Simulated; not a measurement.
# CH6AlClSi: atomisation energy in Python

How much energy holds CH6AlClSi together? Aim: an atomisation energy, for CH6AlClSi, run from a script.

Computed with an electronic-structure code, driven from Python. Level of theory: r2SCAN0/aug-cc-pVDZ.

### Step 1. The structure

Bond lengths: Si1–C2 1.804 Å, C2–Al3 1.981 Å, Al3–Cl4 2.163 Å, Si1–H5 1.511 Å, Si1–H6 1.515 Å, Si1–H7 1.491 Å, C2–H8 1.132 Å, C2–H9 1.101 Å, Al3–H10 1.639 Å. Angles (14 of 15 angles, heavy atoms first): Si1–C2–Al3 108.4°, C2–Al3–Cl4 123.2°, Si1–C2–H8 108.9°, Si1–C2–H9 110.6°, Al3–C2–H8 108.7°, Al3–C2–H9 111.1°, C2–Si1–H5 111.3°, C2–Si1–H6 111.2°, C2–Si1–H7 112.2°, C2–Al3–H10 118.1°, Cl4–Al3–H10 118.7°, H8–C2–H9 109.2°, H5–Si1–H6 106.5°, H5–Si1–H7 108.4°.

The script holds or builds the structure itself.

### Step 2. The code

File ch6alclsi.py:

```python
'''Energy to split CH6AlClSi into its atoms.'''

from collections import Counter

import dft as az
from ase import Atoms

BASIS = 'aug-cc-pVDZ'
FUNCTIONAL = 'r2scan0'


def energy(molecule, charge=0, unpaired=0):
    calc = molecule.calculation().basis(gaussian=BASIS).functional(FUNCTIONAL)
    if charge:
        calc = calc.charge(charge)
    if unpaired:
        calc = calc.spin('collinear', total=unpaired)
    report = calc.run(threads=1, backend='cpu').report
    if report['published_state_doubts']:
        print('  doubts:', report['published_state_doubts'])
    return report['free_energy_ev']

atoms = Atoms(['Si', 'C', 'Al', 'Cl', 'H', 'H', 'H', 'H', 'H', 'H'], positions=[
    (-0.8372, 1.0809, 0.1211),
    (-0.0339, -0.3954, 0.7776),
    (1.1808, -1.1148, -0.6116),
    (0.5048, -1.7357, -2.5698),
    (-1.644, 0.7629, -1.1159),
    (-1.8052, 1.6704, 1.1261),
    (0.1429, 2.1519, -0.2195),
    (0.5811, -0.106, 1.6828),
    (-0.7842, -1.1448, 1.0736),
    (2.778, -1.2206, -0.2615),
])
system = az.Crystal.molecule_from_ase(atoms)

# Hund ground states
unpaired = {'Si': 2, 'C': 2, 'Al': 1, 'Cl': 1, 'H': 1}
counts = Counter(site.symbol for site in system.cartesian_sites)
atom_energy = {s: energy(az.Crystal.molecule().atom(s, (0, 0, 0)), 0, unpaired[s]) for s in counts}
whole = energy(system, 0, 0)
for s, e in atom_energy.items():
    print(f'{s:2s} x{counts[s]}  {e:14.5f} eV')
print(f'CH6AlClSi: {whole:.5f} eV')
split = sum(counts[s] * e for s, e in atom_energy.items()) - whole
print(f'atomisation energy (no zero-point term): {23.060548 * split:.1f} kcal/mol, {split / sum(counts.values()):.3f} eV an atom')
```

### Step 3. What the engine is handed

The engine receives this input (first run):

```yaml
crystal:
  periodic: [false, false, false]
  atoms:
    - { symbol: Si, position_ang: [0.0, 0.0, 0.0] }
basis:
  gaussian:
    orbitals: aug-cc-pVDZ
hamiltonian:
  xc: r2scan0
magnetization:
  spin_polarized: true
  initial_magnetization: 2.0
```

### Step 4. Running it

On the command line:

```sh
> python ch6alclsi.py
```

What it wrote:

```text
Si x1     -7873.31223 eV
C  x1     -1029.38462 eV
Al x1     -6594.03395 eV
Cl x1    -12520.26030 eV
H  x6       -13.58985 eV
CH6AlClSi: -28130.55890 eV
atomisation energy (no zero-point term): 738.6 kcal/mol, 3.203 eV an atom
```

Run time: 40 s. Hardware: 1 thread of AMD EPYC, shared host; peak memory 0.47 GiB.

### Step 5. Inputs of later runs

The engine's inputs for some of the other runs:

Run 2, against run 1:

```diff
@@ -4 +4 @@
-    - { symbol: Si, position_ang: [0.0, 0.0, 0.0] }
+    - { symbol: C, position_ang: [0.0, 0.0, 0.0] }
```

Run 4, against run 1:

```diff
@@ -4 +4 @@
-    - { symbol: Si, position_ang: [0.0, 0.0, 0.0] }
+    - { symbol: Cl, position_ang: [0.0, 0.0, 0.0] }
@@ -12 +12 @@
-  initial_magnetization: 2.0
+  initial_magnetization: 1.0
```

Run 5, against run 1:

```diff
@@ -4 +4 @@
-    - { symbol: Si, position_ang: [0.0, 0.0, 0.0] }
+    - { symbol: H, position_ang: [0.0, 0.0, 0.0] }
@@ -12 +12 @@
-  initial_magnetization: 2.0
+  initial_magnetization: 1.0
```

### Step 6. The runs side by side

One row for each of the 6 runs:

| run | system | unpaired or total moment | energy (eV) | <S²> | SCF cycles | CPU time (s) |
| --- | --- | --- | --- | --- | --- | --- |
| 1 | Si | 2 | -7873.3122 | 2.01 | 12 | 1.5 |
| 2 | C | 2 | -1029.3846 | 2.01 | 12 | 0.83 |
| 3 | Al | 1 | -6594.0339 | 0.76 | 11 | 1.7 |
| 4 | Cl | 1 | -12520.2603 | 0.75 | 13 | 1.7 |
| 5 | H | 1 | -13.5899 | 0.75 | 9 | 0.53 |
| 6 | CH6AlClSi | not set | -28130.5589 | 0.00 | 14 | 33 |

Totals carry meaning only in balanced differences at one level of theory.

### Step 7. What came out

| quantity | value |
| --- | --- |
| atomisation energy, no zero point | 738.6 kcal/mol |
| runs compared | 6 |

Zero-point motion and spin-orbit terms of the atoms are left out, and both would lower it. 738.6 kcal/mol from the electronic energies, without the zero-point term. What to keep in mind:
- The geometry is a force-field or estimated start, not a minimum of this method, and the basis set is short of its limit. All parts are taken at fixed geometry, without zero-point energy.
- For Al to Cl the sets with a tight d function, cc-pV(X+d)Z, are usual.
